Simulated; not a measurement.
# K: what a guessed cell relaxes into, part 3 of 3

The task: take a trial cell of K to zero force and stress, then test the end with a random kick.

DFT PBE, scalar-relativistic, plane waves, PAW. The steps go on from the part before.

**7. Random kick, then relaxation**

Atoms are moved at random (σ = 0.05 Å a coordinate) and the cell is strained at random (σ = 1.5 % a component).

The input, input.yaml:

```yaml
crystal:
  lattice:
    - [14.4674386728, 0.0442876595, 0.0]
    - [-3.5976819938, 6.2812193423, 0.0]
    - [0.0, 0.0, 23.8]
  atoms:
    - { symbol: K, position: [0.1648425014, 0.6697069406, 0.2908107365] }
    - { symbol: K, position: [0.6678925811, 0.6641900164, 0.2951490853] }
    - { symbol: K, position: [0.3328655547, 0.330833932, 0.2949750311] }
    - { symbol: K, position: [0.8343993628, 0.335269111, 0.2955357355] }
  periodic: [true, true, false]
basis:
  ecutwfc: 420
kpoints:
  mp_grid: { grid: [4, 4, 1] }
hamiltonian:
  xc: pbe
scf:
  occupations: { method: gaussian, width: 0.2 }
  lower_state_search: "off"
output:
  forces: true
  stress: true
  eigenvalues: true
relax:
  adjacent_minimum: "off"
  f_tol: 0.025
  max_steps: 60
  cell: { stress_2d_tol: 0.08 }
```

Started as:

```
$ dft run input.yaml --threads 1 --pin off --max-ram 2048MiB --backend cpu --events-out ev --progress --plain --runs-dir out
```

Standard output:

```text
Warning: RAYON_NUM_THREADS=1 ignored (pool sized by the plan → 1); use --threads N
Engine: dft, aarch64-unknown-linux-gnu
Pseudopotentials: kind: paw
Pseudopotential: K, paw, valence charge 9, recommended cutoff 420 eV (normal), K.paw
Functional definition: PBE
  parameter kappa = 0.804
  parameter beta = 0.06672455060314922
  exchange = pbe_x(kappa = kappa, mu = beta*pi^2/3)
  correlation = pbe_c(beta = beta)
Crystal: 4 atoms, lattice volume = 2166.573 Å³
Basis set: ecut = 420 eV, 42283 PW (Γ), exchange–correlation on 200×100×320 points (8 copies of the dense FFT grid, shifted against one another)
Bands: 22, of which v1, the nominal top of the filled ones, is band 18 counted from 1 (17 counted from 0)
Symmetry: 1 space group operations
Space group: P1 (ITA 1), of the structure as read, at distance tolerance 1.3e-4 Å
k-points: 10 of 16 (time reversal used)
Non-local potential: K, projectors of the file, l = 0: 3, l = 1: 2, l = 2: 2
PAW form: soft (Blöchl's): semilocal exchange-correlation on the pseudo side does not see the compensation charge
PAW one-centre angular grid: K, 110 points (default); XC on 64 Gauss nodes
Initial density: superposition of atomic densities (neutral atoms: chi_scale 0, normalization atom), corrected by the library's trained network
Initial wavefunctions: pseudopotential atomic-orbital guess
Functional: x = pbe(κ = 0.804, μ = 0.2195149727645171), c = pbe(β = 0.06672455060314922)
SCF iter   1: F=—  HF=-6149.552347 eV  |F-HF|=—  |Δ(HF+E_count)|=         —  Δρ=3.24e-4  dr2=7.08e-3  ethr=1.77e-3  ⟨swp⟩=8.6  Hψ=1185  notcnv=0
preconditioner: auto → LDOS  [insulator: Δε(μ)=0.202 eV  Ē_g=1.478 eV  σ=0.200 eV  W_gap=0.52  n_scr=100 (ndim 8)  ℏωp=1.6 eV  f_vac=0.737  D(μ)=2.10/eV (n_scr^D=2)  ε∞_Penn≈2.2  β→1.0]
SCF iter   2: F=—  HF=-6149.555501 eV  |F-HF|=—  |Δ(HF+E_count)|=   3.15e-3  Δρ=1.88e-4  dr2=1.48e-3  ethr=1.97e-5  ⟨swp⟩=3.2  Hψ=504  notcnv=0
SCF iter   3: F=—  HF=-6149.555794 eV  |F-HF|=—  |Δ(HF+E_count)|=   2.93e-4  Δρ=9.57e-5  dr2=2.96e-4  ethr=4.12e-6  ⟨swp⟩=2.0  Hψ=368  notcnv=0
SCF iter   4: F=—  HF=-6149.555838 eV  |F-HF|=—  |Δ(HF+E_count)|=   4.39e-5  Δρ=1.81e-5  dr2=8.31e-6  ethr=8.24e-7  ⟨swp⟩=2.2  Hψ=368  notcnv=0
SCF iter   5: F=—  HF=-6149.555696 eV  |F-HF|=—  |Δ(HF+E_count)|=   1.42e-4  Δρ=1.11e-5  dr2=3.52e-6  ethr=2.31e-8  ⟨swp⟩=3.5  Hψ=438  notcnv=0
SCF iter   6: F=—  HF=-6149.555695 eV  |F-HF|=—  |Δ(HF+E_count)|=   8.74e-7  Δρ=1.75e-6  dr2=1.86e-7  ethr=9.78e-9  ⟨swp⟩=2.1  Hψ=358  notcnv=0
iter 7 did not close the SCF: its close was put off until two iterations running show no level that it waits for move by more than its bar (scf_convergence_deferred on its scf_iter line)
SCF iter   7: F=-6149.555695 eV  HF=-6149.555695 eV  |F-HF|=2.43e-9  |Δ(HF+E_count)|=   1.06e-7  Δρ=3.84e-7  dr2=8.20e-9  ethr=2.78e-10  ⟨swp⟩=23.7  Hψ=1416  notcnv=0
iter 8 did not close the SCF: its close was put off until two iterations running show no level that it waits for move by more than its bar (scf_convergence_deferred on its scf_iter line)
SCF iter   8: F=-6149.555695 eV  HF=-6149.555695 eV  |F-HF|=1.01e-9  |Δ(HF+E_count)|=   5.62e-9  Δρ=2.46e-7  dr2=2.50e-9  ethr=2.28e-11  ⟨swp⟩=2.8  Hψ=675  notcnv=0
SCF iter   9: F=-6149.555695 eV  HF=-6149.555695 eV  |F-HF|=2.01e-10  |Δ(HF+E_count)|=  1.32e-10  Δρ=3.81e-8  dr2=5.67e-11  ethr=6.95e-12  ⟨swp⟩=1.0  Hψ=625  notcnv=0
SCF 1 converged in 9 iterations: F = -6149.555695 eV  dr2 = 5.67e-11
relax step   1: F+E_penalty+E_count = -6149.55569539 eV  Δ(F+E_penalty+E_count) = +0.000e0 eV  max|allowed force component| = 2.465e-2 eV/Å  Δτ_max = 0.0000 Å  P = +0.049 N/m  Ω = 2166.573 Å³  fix = [c, alpha, beta]  reactions: c +0.000 N/m; alpha +0.000, beta +0.000 N/m/rad  (9 SCF iters, dr2 threshold 1.00e-7 eV, accepted)
Crystal: 4 atoms, lattice volume = 2170.618 Å³
Basis set: ecut = 420 eV, 42355 PW (Γ), exchange–correlation on 200×100×320 points (8 copies of the dense FFT grid, shifted against one another)
Initial density: handed on by an earlier stage of this run
Initial wavefunctions: those handed on with the density
iter 1 solved again at ethr=1.96e-8 eV; its pass at ethr=3.10e-3 eV (dr2=7.07e-6 eV) is discarded
SCF iter   1: F=—  HF=-6149.556627 eV  |F-HF|=—  |Δ(HF+E_count)|=         —  Δρ=6.84e-6  dr2=2.68e-6  ethr=1.96e-8  ⟨swp⟩=10.0  Hψ=1680  notcnv=0
preconditioner: auto → LDOS  [metal: Δε(μ)=0.194 eV  Ē_g=1.479 eV  σ=0.200 eV  W_gap=0.50  n_scr=100 (ndim 8)  ℏωp=1.6 eV  f_vac=0.726  D(μ)=2.15/eV (n_scr^D=2)  β→1.0]
SCF iter   2: F=—  HF=-6149.556487 eV  |F-HF|=—  |Δ(HF+E_count)|=   1.40e-4  Δρ=5.81e-6  dr2=7.88e-7  ethr=7.45e-9  ⟨swp⟩=2.0  Hψ=364  notcnv=0
SCF iter   3: F=—  HF=-6149.556487 eV  |F-HF|=—  |Δ(HF+E_count)|=   3.31e-8  Δρ=2.92e-6  dr2=2.23e-7  ethr=2.19e-9  ⟨swp⟩=2.1  Hψ=362  notcnv=0
SCF iter   4: F=—  HF=-6149.556487 eV  |F-HF|=—  |Δ(HF+E_count)|=   1.36e-8  Δρ=1.02e-6  dr2=3.37e-8  ethr=6.18e-10  ⟨swp⟩=2.1  Hψ=362  notcnv=0
SCF iter   5: F=—  HF=-6149.556487 eV  |F-HF|=—  |Δ(HF+E_count)|=  6.02e-10  Δρ=2.76e-7  dr2=2.31e-9  ethr=9.36e-11  ⟨swp⟩=2.5  Hψ=374  notcnv=0
SCF iter   6: F=-6149.556487 eV  HF=-6149.556487 eV  |F-HF|=2.84e-10  |Δ(HF+E_count)|=  2.64e-11  Δρ=5.13e-8  dr2=8.50e-11  ethr=1.00e-12  ⟨swp⟩=6.0  Hψ=1081  notcnv=0
SCF 2 converged in 6 iterations: F = -6149.556487 eV  dr2 = 8.50e-11
relax step   2: F+E_penalty+E_count = -6149.55648719 eV  Δ(F+E_penalty+E_count) = -7.918e-4 eV  max|allowed force component| = 2.212e-2 eV/Å  Δτ_max = 0.0055 Å  P = +0.047 N/m  Ω = 2170.618 Å³  energy of the carried Pulay correction = -1.570e-6 eV  fix = [c, alpha, beta]  reactions: c +0.000 N/m; alpha -0.000, beta -0.000 N/m/rad  (6 SCF iters, accepted)
Crystal: 4 atoms, lattice volume = 2250.885 Å³
Basis set: ecut = 420 eV, 44047 PW (Γ), exchange–correlation on 200×100×320 points (8 copies of the dense FFT grid, shifted against one another)
iter 1 solved again at ethr=3.22e-6 eV; its pass at ethr=3.10e-3 eV (dr2=1.16e-3 eV) is discarded
SCF iter   1: F=—  HF=-6149.563257 eV  |F-HF|=—  |Δ(HF+E_count)|=         —  Δρ=1.50e-4  dr2=1.30e-3  ethr=3.22e-6  ⟨swp⟩=9.3  Hψ=1902  notcnv=0
preconditioner: auto → LDOS  [insulator: Δε(μ)=0.202 eV  Ē_g=1.453 eV  σ=0.200 eV  W_gap=0.52  n_scr=100 (ndim 8)  ℏωp=1.6 eV  f_vac=0.727  D(μ)=2.17/eV (n_scr^D=2)  ε∞_Penn≈2.2  β→1.0]
SCF iter   2: F=—  HF=-6149.564542 eV  |F-HF|=—  |Δ(HF+E_count)|=   1.28e-3  Δρ=1.39e-4  dr2=4.18e-4  ethr=3.22e-6  ⟨swp⟩=2.0  Hψ=364  notcnv=0
SCF iter   3: F=—  HF=-6149.564503 eV  |F-HF|=—  |Δ(HF+E_count)|=   3.84e-5  Δρ=5.45e-5  dr2=9.12e-5  ethr=1.16e-6  ⟨swp⟩=2.0  Hψ=360  notcnv=0
SCF iter   4: F=—  HF=-6149.564509 eV  |F-HF|=—  |Δ(HF+E_count)|=   5.39e-6  Δρ=2.00e-5  dr2=1.68e-5  ethr=2.53e-7  ⟨swp⟩=2.2  Hψ=342  notcnv=0
SCF iter   5: F=—  HF=-6149.564507 eV  |F-HF|=—  |Δ(HF+E_count)|=   1.31e-6  Δρ=5.37e-6  dr2=9.88e-7  ethr=4.67e-8  ⟨swp⟩=2.1  Hψ=370  notcnv=0
SCF iter   6: F=—  HF=-6149.564355 eV  |F-HF|=—  |Δ(HF+E_count)|=   1.52e-4  Δρ=9.22e-7  dr2=3.49e-8  ethr=2.74e-9  ⟨swp⟩=2.9  Hψ=388  notcnv=0
SCF iter   7: F=—  HF=-6149.564355 eV  |F-HF|=—  |Δ(HF+E_count)|=   1.21e-8  Δρ=3.15e-7  dr2=3.63e-9  ethr=9.70e-11  ⟨swp⟩=3.2  Hψ=392  notcnv=0
SCF iter   8: F=—  HF=-6149.564355 eV  |F-HF|=—  |Δ(HF+E_count)|=   1.85e-9  Δρ=1.05e-7  dr2=3.20e-10  ethr=1.01e-11  ⟨swp⟩=2.8  Hψ=382  notcnv=0
SCF iter   9: F=-6149.564355 eV  HF=-6149.564355 eV  |F-HF|=2.78e-10  |Δ(HF+E_count)|=  1.79e-10  Δρ=3.20e-8  dr2=3.59e-11  ethr=1.00e-12  ⟨swp⟩=15.5  Hψ=1188  notcnv=0
SCF 3 converged in 9 iterations: F = -6149.564355 eV  dr2 = 3.59e-11
relax step   3: F+E_penalty+E_count = -6149.56435542 eV  Δ(F+E_penalty+E_count) = -7.868e-3 eV  max|allowed force component| = 1.166e-2 eV/Å  Δτ_max = 0.1129 Å  P = -0.004 N/m  Ω = 2250.885 Å³  energy of the carried Pulay correction = -3.213e-5 eV  fix = [c, alpha, beta]  reactions: c -0.000 N/m; alpha +0.000, beta +0.000 N/m/rad  (9 SCF iters, accepted)
Crystal: 4 atoms, lattice volume = 2276.463 Å³
Basis set: ecut = 420 eV, 44525 PW (Γ), exchange–correlation on 200×100×320 points (8 copies of the dense FFT grid, shifted against one another)
iter 1 solved again at ethr=1.70e-6 eV; its pass at ethr=3.10e-3 eV (dr2=6.11e-4 eV) is discarded
SCF iter   1: F=—  HF=-6149.566441 eV  |F-HF|=—  |Δ(HF+E_count)|=         —  Δρ=1.07e-4  dr2=6.22e-4  ethr=1.70e-6  ⟨swp⟩=8.9  Hψ=1757  notcnv=0
preconditioner: auto → LDOS  [insulator: Δε(μ)=0.202 eV  Ē_g=1.444 eV  σ=0.200 eV  W_gap=0.52  n_scr=100 (ndim 8)  ℏωp=1.6 eV  f_vac=0.726  D(μ)=2.19/eV (n_scr^D=2)  ε∞_Penn≈2.2  β→1.0]
SCF iter   2: F=—  HF=-6149.567001 eV  |F-HF|=—  |Δ(HF+E_count)|=   5.60e-4  Δρ=1.08e-4  dr2=2.33e-4  ethr=1.70e-6  ⟨swp⟩=2.0  Hψ=364  notcnv=0
SCF iter   3: F=—  HF=-6149.566959 eV  |F-HF|=—  |Δ(HF+E_count)|=   4.20e-5  Δρ=2.95e-5  dr2=3.26e-5  ethr=6.46e-7  ⟨swp⟩=2.0  Hψ=360  notcnv=0
SCF iter   4: F=—  HF=-6149.566945 eV  |F-HF|=—  |Δ(HF+E_count)|=   1.36e-5  Δρ=6.69e-6  dr2=2.79e-6  ethr=9.05e-8  ⟨swp⟩=2.0  Hψ=370  notcnv=0
SCF iter   5: F=—  HF=-6149.566791 eV  |F-HF|=—  |Δ(HF+E_count)|=   1.54e-4  Δρ=1.81e-6  dr2=1.33e-7  ethr=7.76e-9  ⟨swp⟩=2.9  Hψ=389  notcnv=0
SCF iter   6: F=—  HF=-6149.566791 eV  |F-HF|=—  |Δ(HF+E_count)|=   1.36e-8  Δρ=5.69e-7  dr2=1.05e-8  ethr=3.68e-10  ⟨swp⟩=3.1  Hψ=388  notcnv=0
SCF iter   7: F=—  HF=-6149.566791 eV  |F-HF|=—  |Δ(HF+E_count)|=   6.73e-9  Δρ=1.18e-7  dr2=5.72e-10  ethr=2.93e-11  ⟨swp⟩=3.1  Hψ=387  notcnv=0
SCF iter   8: F=—  HF=-6149.566791 eV  |F-HF|=—  |Δ(HF+E_count)|=  7.63e-10  Δρ=6.29e-8  dr2=1.10e-10  ethr=1.00e-12  ⟨swp⟩=17.5  Hψ=1207  notcnv=0
SCF iter   9: F=-6149.566791 eV  HF=-6149.566791 eV  |F-HF|=2.73e-11  |Δ(HF+E_count)|=  2.69e-10  Δρ=1.49e-8  dr2=8.61e-12  ethr=1.00e-12  ⟨swp⟩=6.2  Hψ=694  notcnv=0
SCF 4 converged in 9 iterations: F = -6149.566791 eV  dr2 = 8.61e-12
relax step   4: F+E_penalty+E_count = -6149.56679103 eV  Δ(F+E_penalty+E_count) = -2.436e-3 eV  max|allowed force component| = 1.603e-2 eV/Å  Δτ_max = 0.0768 Å  P = -0.021 N/m  Ω = 2276.463 Å³  energy of the carried Pulay correction = -4.163e-5 eV  fix = [c, alpha, beta]  reactions: c -0.000 N/m; alpha +0.000, beta +0.000 N/m/rad  (9 SCF iters, accepted)
Initial wavefunctions: pseudopotential atomic-orbital guess (no wavefunctions were taken with the density)
iter 1 solved again at ethr=5.41e-7 eV; its pass at ethr=3.10e-3 eV (dr2=1.95e-4 eV) is discarded
SCF iter   1: F=—  HF=-6149.566923 eV  |F-HF|=—  |Δ(HF+E_count)|=         —  Δρ=4.40e-6  dr2=5.59e-8  ethr=5.41e-7  ⟨swp⟩=14.4  Hψ=2366  notcnv=1
eigensolver tolerance schedule: the retry pair's looser diagonalisation over-reported the residual by 3480.08 of it (diagonalisation noise at 1.55 of the residual, at the tolerance the schedule requests for it); recorded, not acted on — ethr = c·dr2/N_el stays at c = 1.0e-1
SCF iter   2: F=—  HF=-6149.566828 eV  |F-HF|=—  |Δ(HF+E_count)|=   9.48e-5  Δρ=6.57e-7  dr2=1.27e-8  ethr=1.55e-10  ⟨swp⟩=5.1  Hψ=657  notcnv=0
SCF iter   3: F=—  HF=-6149.566828 eV  |F-HF|=—  |Δ(HF+E_count)|=   1.70e-7  Δρ=2.13e-7  dr2=1.24e-9  ethr=3.53e-11  ⟨swp⟩=2.0  Hψ=362  notcnv=0
SCF iter   4: F=—  HF=-6149.566828 eV  |F-HF|=—  |Δ(HF+E_count)|=   1.48e-7  Δρ=1.19e-7  dr2=5.97e-10  ethr=3.44e-12  ⟨swp⟩=2.6  Hψ=421  notcnv=0
SCF iter   5: F=-6149.566828 eV  HF=-6149.566828 eV  |F-HF|=7.06e-10  |Δ(HF+E_count)|=   2.16e-8  Δρ=2.88e-8  dr2=2.41e-11  ethr=1.00e-12  ⟨swp⟩=13.7  Hψ=1177  notcnv=0
SCF 5 converged in 5 iterations: F = -6149.566828 eV  dr2 = 2.41e-11
relax step   5: F+E_penalty+E_count = -6149.56682822 eV  Δ(F+E_penalty+E_count) = -3.718e-5 eV  max|allowed force component| = 1.603e-2 eV/Å  Δτ_max = 0.0000 Å  P = -0.021 N/m  Ω = 2276.463 Å³  fix = [c, alpha, beta]  reactions: c +0.000 N/m; alpha +0.000, beta +0.000 N/m/rad  stress off target by 3.07e-2 N/m on what of the cell is left free  SCF on the basis re-selected at this cell (its energy is not comparable with the rows above)  (5 SCF iters)
basis re-selected at this cell: Δ(F+E_penalty+E_count) = -3.718e-5 eV, ΔP = -0.000 N/m vs the last step (what re-selecting the basis moved, of the pressure what is left beyond the Pulay correction that the steps carried, after the strain that the cell walked since its last selection, with what the two solves' SCF thresholds leave and, on support functions, any second-order correction that the steps lacked; it is no measure of the basis error at this ecutwfc). This SCF's stress stands 3.07e-2 N/m from its target on what of the cell is left free (relax.cell.stress_2d_tol is 8.00e-2 N/m) and its largest allowed force component is 1.60e-2 eV/Å (relax.f_tol is 2.50e-2 eV/Å): within both
SCF converged after 5 iterations
Free energy (F): -6149.566828 eV
Harris-Foulkes:  -6149.566828 eV  (|F-HF|=7.06e-10)
Internal energy: -6149.523063 eV  (E = F + TS)
E sigma→0 (E₀):  -6149.544945 eV
Entropy (-TS):   -0.043766 eV (-10.941 meV/atom)
Fermi energy:    -2.496829 eV
--- Per-component energies (eV) ---
  E_band       = -738.558562
  E_kinetic    = 1006.199351
  E_local      = -9731.689222  (includes V_loc(G=0)·N_el)
  E_nonlocal   = 52.640712
  E_hartree    = 4349.589869
  E_xc         = -532.719517
  E_vxc        = -649.086643  (∫ρ·V_xc dr)
  E_paw        = -3127.527064  (= ΣΔE_a)
  E_vpaw       = -115.802358  (= ΣTr[D̂ρ^β])
  E_aug_tail   = -0.000013  (compensation charges beyond the density's cutoff)
  E_ewald      = 1833.982822
  E_smearing   = -0.043766  (= −TS)
  E_closure    = 0.000000  (closes the sum)
  Σ components = -6149.566828   (vs F -6149.566828, Δ=0.00e0)
--- Forces (eV/Å), atoms counted from 1 ---
  atom   1  K     -0.01159539     0.01142276    -0.01327558
  atom   2  K      0.01161131    -0.01603408    -0.01015840
  atom   3  K     -0.00566555    -0.00099378     0.01378031
  atom   4  K      0.00564956     0.00560511     0.00965368
  max |Σ_I F_I| component: 6.77e-8 eV/Å
--- 2D stress c σ (N/m, compression-positive) ---
       -0.030548      -0.001623      -0.000000
       -0.001623      -0.011580      -0.000000
       -0.000000      -0.000000      -0.000000
  P = ½ c Tr σ = -0.0211 N/m
--- Band table (eV; the first three rows and the last of 10) ---
  k-point 0: bands = ["-35.0953", "-35.0930", "-35.0906", "-35.0880", "-18.5966", "-18.5930", "-18.5901", "-18.5874", "-18.5842", "-18.5792", "-18.5763", "-18.5746", "-18.5514", "-18.5370", "-18.5357", "-18.5316", "-3.5514", "-2.7606", "-2.3523", "-1.6469 (-1.6471°)", "-0.9700", "-0.8358"]
  k-point 1: bands = ["-35.0947", "-35.0928", "-35.0908", "-35.0886", "-18.5979", "-18.5926", "-18.5885", "-18.5844", "-18.5836", "-18.5794", "-18.5761", "-18.5733", "-18.5539", "-18.5419", "-18.5350", "-18.5305", "-3.3102", "-2.8411", "-2.0189", "-1.6078", "-1.4666", "-1.4411"]
  k-point 2: bands = ["-35.0940", "-35.0920", "-35.0917", "-35.0892", "-18.5968", "-18.5949", "-18.5854", "-18.5834", "-18.5806", "-18.5779", "-18.5769", "-18.5760", "-18.5514", "-18.5494", "-18.5334", "-18.5313", "-2.7700", "-2.7541", "-2.3681", "-2.3454", "-0.9825", "-0.9629"]
  k-point 9: bands = ["-35.0940", "-35.0919", "-35.0918", "-35.0892", "-18.5980", "-18.5959", "-18.5851", "-18.5830", "-18.5806", "-18.5778", "-18.5752", "-18.5725", "-18.5544", "-18.5522", "-18.5321", "-18.5304", "-2.8551", "-2.8431", "-2.0234", "-2.0130", "-1.6080", "-1.6001"]
  ° read free of the cell's end (the report's vacuum.weakly_bound_levels)
--- Relaxed structure (4 steps of the walk, 4 accepted, 1 SCFs on fresh bases) ---
  F+E_penalty+E_count = -6149.56682822 eV   max|allowed force component| = 1.603e-2 eV/Å   (the final SCF, on the basis selected at the relaxed cell)
  cell:  # Å, volume = 2276.4634 Å³
    - [14.77015437172034, 0.03169852514274485, 8.998060922276599e-115]
    - [-3.678997095661837, 6.467982787875838, -1.1029427281550666e-113]
    - [1.6053637527782102e-114, -4.087180641904337e-113, 23.8]
  atoms:
    - { symbol: K, position: [0.16791290922115887, 0.6837620536986111, 0.283695768811776] }
    - { symbol: K, position: [0.6662252266021338, 0.6556256247347787, 0.29349445461589385] }
    - { symbol: K, position: [0.3325202313052115, 0.34652231643320297, 0.3001561938244299] }
    - { symbol: K, position: [0.8333416328714961, 0.314090005133407, 0.2991241711479002] }
```

Run time: 4.1 min. Hardware: 1 thread of Arm Neoverse V2, shared host; peak memory 1.4 GiB.

Relaxation path:

| step | energy from step 1 (eV/cell) | largest force component (eV/Å) | area (Å²) |
| --- | --- | --- | --- |
| 1 | 0.0000 | 0.0246 | 91.032 |
| 2 | -0.0008 | 0.0221 | 91.202 |
| 3 | -0.0087 | 0.0117 | 94.575 |
| 4 | -0.0111 | 0.0160 | 95.650 |
| 5 | -0.0111 | 0.0160 | 95.650 |

Step 1 is the start. The plane-wave basis is chosen anew at step 5, where the geometry repeats and the energy can jump.

```csv
,before,after
a (Å),14.468,14.770
b (Å),7.239,7.441
γ (°),119.6,119.5
area (Å²/atom),22.76,23.91
thickness between outermost nuclei (Å),0.11,0.39
shortest distance (Å),4.140,4.267
layer group,p1 (No. 1),p1 (No. 1)
```

Against the unmoved cell on the same mesh the energy changed by -1.2 meV/atom and the area by +1.2 %.

**8. Summary of results**

What follows sums up all 3 parts. Changes of volume or cell count from the first structure of part 1.

```
                              quantity                                 value
symmetry at the end (tolerance 0.05 Å)           layer group p6/mmm (No. 80)
                          relaxed cell  a = 7.387 Å, b = 7.387 Å, γ = 120.0°
                                  area                         23.63 Å²/atom
    thickness between outermost nuclei                                0.00 Å
        energy over the standard state                         +0.40 eV/atom
                       gap on the mesh                          none (metal)
```

**Reading.** The layer group p6/mmm (No. 80) is kept, and the area per atom grows by 28.1 % from the first guess. It lies above the element's standard state, so it is metastable at best. The kick test gives no clear verdict at this accuracy.
